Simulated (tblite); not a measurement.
# C30H39S: the cost of one run

Computed with tblite 0.8.0 and PySCF 2.14.0 and routines of our own; the level stands in each step. Atoms count from 0.

## 1. The starting structure

70 atoms, charge 1, multiplicity 1; geometry from: force field, distance geometry or constructed start.

## 2. Optimising the geometry with GFN2-xTB

The job: settings as JSON, then the geometry in Å.

```
{"job": {"kind": "relax", "xc": "GFN2-xTB", "basis": "xTB"}, "charge": 1, "multiplicity": 1}
C     -1.845600     6.356300    -0.859900
C     -2.034300     5.237600     0.178700
C     -3.531300     5.040600     0.470700
C     -1.377800     5.726000     1.492300
C     -1.437100     3.923300    -0.353300
C     -1.936700     3.358500    -1.546100
C     -1.411700     2.169000    -2.063300
C     -0.374200     1.490800    -1.406200
S      0.210100    -0.030600    -2.190000
C      1.685700    -0.336500    -1.205200
C      2.866100     0.270000    -1.651900
C      4.073400     0.088800    -0.965800
C      4.151100    -0.710500     0.190800
C      5.498700    -0.889800     0.913100
C      6.015400     0.491000     1.386400
C      5.411200    -1.796700     2.169800
C      6.528700    -1.521000    -0.041200
C      2.967200    -1.328200     0.613700
C      1.756100    -1.141900    -0.068100
C     -0.916300    -1.220700    -1.437700
C     -1.808100    -0.952900    -0.395100
C     -2.648000    -1.960600     0.100200
C     -2.636700    -3.260700    -0.422700
C     -3.582600    -4.344200     0.144000
C     -3.272200    -4.545200     1.645600
C     -3.451900    -5.718100    -0.540300
C     -5.045100    -3.885600    -0.016500
C     -1.754000    -3.516000    -1.483800
C     -0.912000    -2.511500    -1.984500
C      0.132800     2.046400    -0.230600
C     -0.387800     3.242000     0.282100
H     -2.238000     7.314300    -0.482000
H     -2.381800     6.144800    -1.794700
H     -0.789700     6.498800    -1.102100
H     -3.977400     5.955200     0.887700
H     -4.101700     4.804700    -0.439900
H     -3.702800     4.229500     1.182000
H     -1.834000     6.658300     1.842900
H     -0.305400     5.913600     1.367500
H     -1.499000     4.990500     2.305200
H     -2.740500     3.838100    -2.087900
H     -1.823400     1.763800    -2.979100
H      2.862900     0.901800    -2.541100
H      4.962600     0.591100    -1.356200
H      6.209300     1.165800     0.550800
H      5.290800     0.979500     2.042200
H      6.959900     0.383900     1.940700
H      5.083400    -2.807600     1.906500
H      6.393300    -1.891300     2.649700
H      4.722200    -1.392600     2.913000
H      7.484900    -1.699700     0.467400
H      6.181200    -2.488400    -0.419700
H      6.733300    -0.886900    -0.909900
H      2.943400    -1.965800     1.490200
H      0.882200    -1.650900     0.324500
H     -1.870200     0.025500     0.066700
H     -3.310200    -1.707700     0.915900
H     -3.446900    -3.633500     2.232800
H     -2.226800    -4.840900     1.801100
H     -3.905700    -5.333200     2.070500
H     -2.436300    -6.122100    -0.439900
H     -3.681500    -5.659600    -1.612900
H     -4.129900    -6.447900    -0.097600
H     -5.738300    -4.649300     0.356500
H     -5.253600    -2.963800     0.540100
H     -5.292600    -3.700000    -1.067700
H     -1.686300    -4.491500    -1.954700
H     -0.238600    -2.754700    -2.798600
H      0.934000     1.569600     0.313700
H      0.048400     3.612700     1.208300
```

Started as:

```bash
> OMP_NUM_THREADS=2 python large_run.py task.json out
```

One launch serves the whole session: the jobs run in the order shown.

**Question.** How long does this first job take on 2 threads of Arm Neoverse N1, shared host, and how much memory does it need?

About 2.8 s, with a peak of 0.19 GiB.
